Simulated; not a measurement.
**H5NOSi2: geometry optimisation from a Python script**

A script is to give a geometry optimisation; the system is H5NOSi2.

All numbers are computed with the Python package of the program. Level of theory: PBE0+D4/6-31G*.

## Step 1: The system

Bond lengths: O1–Si2 1.648 Å, Si2–N3 1.574 Å, N3–Si4 1.606 Å, O1–H5 0.998 Å, Si2–H6 1.497 Å, N3–H7 1.026 Å, Si4–H8 1.498 Å, Si4–H9 1.548 Å. Angles: O1–Si2–N3 94.9°, O1–Si2–H6 111.0°, N3–Si2–H6 100.1°, Si2–O1–H5 114.9°, Si2–N3–Si4 128.1°, Si2–N3–H7 112.3°, Si4–N3–H7 109.1°, N3–Si4–H8 106.6°, N3–Si4–H9 110.8°, H8–Si4–H9 108.2°.

No structure file is read: the coordinates are typed or built in the script.

## Step 2: The script

Input file h5nosi2_opt.py:

```python
# -*- coding: utf-8 -*-
"""Geometry optimisation of H5NOSi2."""

import dft as az
import numpy as np

geometry = (
    az.Crystal.molecule()
    .atom("O", (-0.8454, 0.6518, -1.6623))
    .atom("Si", (-0.8084, 0.7769, -0.0192))
    .atom("N", (0.5266, -0.0394, 0.1466))
    .atom("Si", (0.7869, -1.3404, 1.0507))
    .atom("H", (-0.5368, 1.4644, -2.1532))
    .atom("H", (-0.3405, 2.134, 0.404))
    .atom("H", (1.0351, -0.1382, -0.7392))
    .atom("H", (-0.0282, -2.4463, 0.454))
    .atom("H", (0.2993, -1.1092, 2.5015))
)

calc = (
    geometry.calculation()
    .basis(gaussian="6-31G*")
    .functional("pbe0", dispersion="d4")
)
symbols = [site.symbol for site in geometry.cartesian_sites]
start = np.array([site.position_ang for site in geometry.cartesian_sites], dtype=float)
def progress(event):
    if event["event"] == "relax_step":
        row = event["data"]
        print(f"step {row['step']:3d}  E = {row['lagrangian_ev']:.6f} eV  max force {row['allowed_force_max_ev_ang']:.4f} eV/A")


rep = calc.relax(force_tolerance=0.02).session().plan().execute(on_event=progress).report
end = np.array(rep["positions_ang"])

print("reference energy %16.6f eV" % rep["reference_energy_ev"])
print("total energy     %16.6f eV" % rep["free_energy_ev"])
print("occupied (up, down):", rep["n_occupied"], " virtual:", rep["n_virtual"], " frozen:", rep["n_frozen"])

print("bond        before    after (A)")
for i, j in [(0, 1), (0, 4), (1, 2), (1, 5), (2, 3), (2, 6), (3, 7), (3, 8)]:
    d0, d1 = (np.linalg.norm(xyz[i] - xyz[j]) for xyz in (start, end))
    print(f"{symbols[i]}{i}-{symbols[j]}{j}".ljust(10), f"{d0:8.4f} {d1:8.4f}")

charges = rep["charge_distribution"]
dipole = np.array(charges["dipole_moment_e_ang"]) * 4.803205
print("dipole (D): {:.3f} {:.3f} {:.3f}, length {:.3f}".format(*dipole, np.linalg.norm(dipole)))
print("atom  Mulliken   Lowdin")
for symbol, m, l in zip(symbols, charges["mulliken_charges_e"], charges["lowdin_charges_e"]):
    print(f"{symbol:4s} {m:9.3f} {l:8.3f}")
```

## Step 3: What the engine is handed

The engine receives this input:

```yaml
crystal:
  periodic: [false, false, false]
  atoms:
    - { symbol: O, position_ang: [-0.8454, 0.6518, -1.6623] }
    - { symbol: Si, position_ang: [-0.8084, 0.7769, -0.0192] }
    - { symbol: "N", position_ang: [0.5266, -0.0394, 0.1466] }
    - { symbol: Si, position_ang: [0.7869, -1.3404, 1.0507] }
    - { symbol: H, position_ang: [-0.5368, 1.4644, -2.1532] }
    - { symbol: H, position_ang: [-0.3405, 2.134, 0.404] }
    - { symbol: H, position_ang: [1.0351, -0.1382, -0.7392] }
    - { symbol: H, position_ang: [-0.0282, -2.4463, 0.454] }
    - { symbol: H, position_ang: [0.2993, -1.1092, 2.5015] }
basis:
  gaussian:
    orbitals: "6-31G*"
hamiltonian:
  xc: pbe0
  dispersion: d4
relax:
  f_tol: 0.02
```

## Step 4: Running it

Started as:

```
> python h5nosi2_opt.py
```

Output:

```text
step   1  E = -19358.458879 eV  max force 6.5212 eV/A
step   2  E = -19359.798941 eV  max force 3.8025 eV/A
step   3  E = -19360.620011 eV  max force 1.6626 eV/A
step   4  E = -19361.445641 eV  max force 3.0679 eV/A
step   5  E = -19362.176734 eV  max force 2.6451 eV/A
step   6  E = -19362.619209 eV  max force 1.0198 eV/A
step   7  E = -19362.784624 eV  max force 0.8142 eV/A
step   8  E = -19362.871652 eV  max force 0.5258 eV/A
step   9  E = -19362.936130 eV  max force 0.4209 eV/A
step  10  E = -19362.932577 eV  max force 0.5561 eV/A
step  11  E = -19362.949160 eV  max force 0.0836 eV/A
step  12  E = -19362.950612 eV  max force 0.1335 eV/A
step  13  E = -19362.952848 eV  max force 0.0414 eV/A
step  14  E = -19362.953764 eV  max force 0.0375 eV/A
step  15  E = -19362.942163 eV  max force 0.9614 eV/A
step  16  E = -19362.953922 eV  max force 0.0407 eV/A
step  17  E = -19362.954306 eV  max force 0.0312 eV/A
step  18  E = -19362.954037 eV  max force 0.1759 eV/A
step  19  E = -19362.954581 eV  max force 0.0062 eV/A
step  20  E = -19362.954717 eV  max force 0.0842 eV/A
step  21  E = -19362.955230 eV  max force 0.0190 eV/A
reference energy    -19362.791845 eV
total energy        -19362.955259 eV
occupied (up, down): [24, 24]  virtual: [54, 54]  frozen: 0
bond        before    after (A)
O0-Si1       1.6483   1.6590
O0-H4        0.9983   0.9641
Si1-N2       1.5736   1.7156
Si1-H5       1.4966   1.4923
N2-Si3       1.6055   1.7633
N2-H6        1.0261   1.0113
Si3-H7       1.4978   1.4921
Si3-H8       1.5479   1.4940
dipole (D): 0.205 1.570 -0.255, length 1.603
atom  Mulliken   Lowdin
O       -0.704   -0.376
Si       0.651    0.247
N       -0.765   -0.473
Si       0.272    0.223
H        0.438    0.316
H       -0.091   -0.068
H        0.336    0.251
H       -0.065   -0.057
H       -0.072   -0.064
```

It took 69 s on 1 thread of Arm Neoverse V2, shared host; peak memory 0.23 GiB.

## Step 5: Size and end state of the run

From the engine's report, whether the script printed it or not:

```
             item         value
SCF cycles in all           179
         orbitals            78
total energy (eV)  -19362.95526
```

## Step 6: Path of the relaxation

Step by step:

```csv
step,E - E(step 1) (eV),largest force component (eV/Å)
1,0.0000,6.5212
2,-1.3401,3.8025
3,-2.1611,1.6626
4,-2.9868,3.0679
5,-3.7179,2.6451
6,-4.1603,1.0198
7,-4.3257,0.8142
8,-4.4128,0.5258
9,-4.4773,0.4209
10,-4.4737,0.5561
11,-4.4903,0.0836
12,-4.4917,0.1335
13,-4.4940,0.0414
14,-4.4949,0.0375
15,-4.4833,0.9614
16,-4.4950,0.0407
17,-4.4954,0.0312
18,-4.4952,0.1759
19,-4.4957,0.0062
20,-4.4958,0.0842
21,-4.4964,0.0190
```

Step 1 is the start. Steps 10, 15, 18 were tried and not accepted.

Before: Bond lengths: O1–Si2 1.648 Å, Si2–N3 1.574 Å, N3–Si4 1.606 Å, O1–H5 0.998 Å, Si2–H6 1.497 Å, N3–H7 1.026 Å, Si4–H8 1.498 Å, Si4–H9 1.548 Å. Angles: O1–Si2–N3 94.9°, O1–Si2–H6 111.0°, N3–Si2–H6 100.1°, Si2–O1–H5 114.9°, Si2–N3–Si4 128.1°, Si2–N3–H7 112.3°, Si4–N3–H7 109.1°, N3–Si4–H8 106.6°, N3–Si4–H9 110.8°, H8–Si4–H9 108.2°.

After: Bond lengths: O1–Si2 1.659 Å, Si2–N3 1.716 Å, Si2–Si4 2.232 Å, N3–Si4 1.763 Å, O1–H5 0.964 Å, Si2–H6 1.492 Å, N3–H7 1.011 Å, Si4–H8 1.492 Å, Si4–H9 1.494 Å. Angles (14 of 16 angles, heavy atoms first): O1–Si2–N3 118.2°, O1–Si2–Si4 124.3°, N3–Si2–Si4 51.0°, Si2–N3–Si4 79.8°, Si2–Si4–N3 49.2°, O1–Si2–H6 107.2°, N3–Si2–H6 117.7°, Si4–Si2–H6 126.3°, Si2–O1–H5 115.1°, Si2–N3–H7 141.7°, Si4–N3–H7 138.4°, Si2–Si4–H8 123.9°, Si2–Si4–H9 126.9°, N3–Si4–H8 116.8°.

## Step 7: Summary of results

| quantity | value |
| --- | --- |
| total energy | -19362.9553 eV |
| dipole moment | 1.60 D |
| moves of the relaxation | 17 |
| energy gained | 4.496 eV |
| last largest force component | 0.0190 eV/Å |

What this shows: After 17 moves the largest shift is 1.160 Å, of atom 7 (H). So large a move can change the bonding: the results belong to the relaxed structure. Notes:
- Total energies depend on the basis set; only differences at equal settings carry meaning.
- The end point is the stationary point reached from this start; no frequency run checks that it is a minimum, and the basis set is modest.
- The Löwdin charges here are taken after orthogonalising the functions within each atom; they differ from plain Löwdin charges, and their signs can be unphysical.
- Total less reference energy is the dispersion correction.
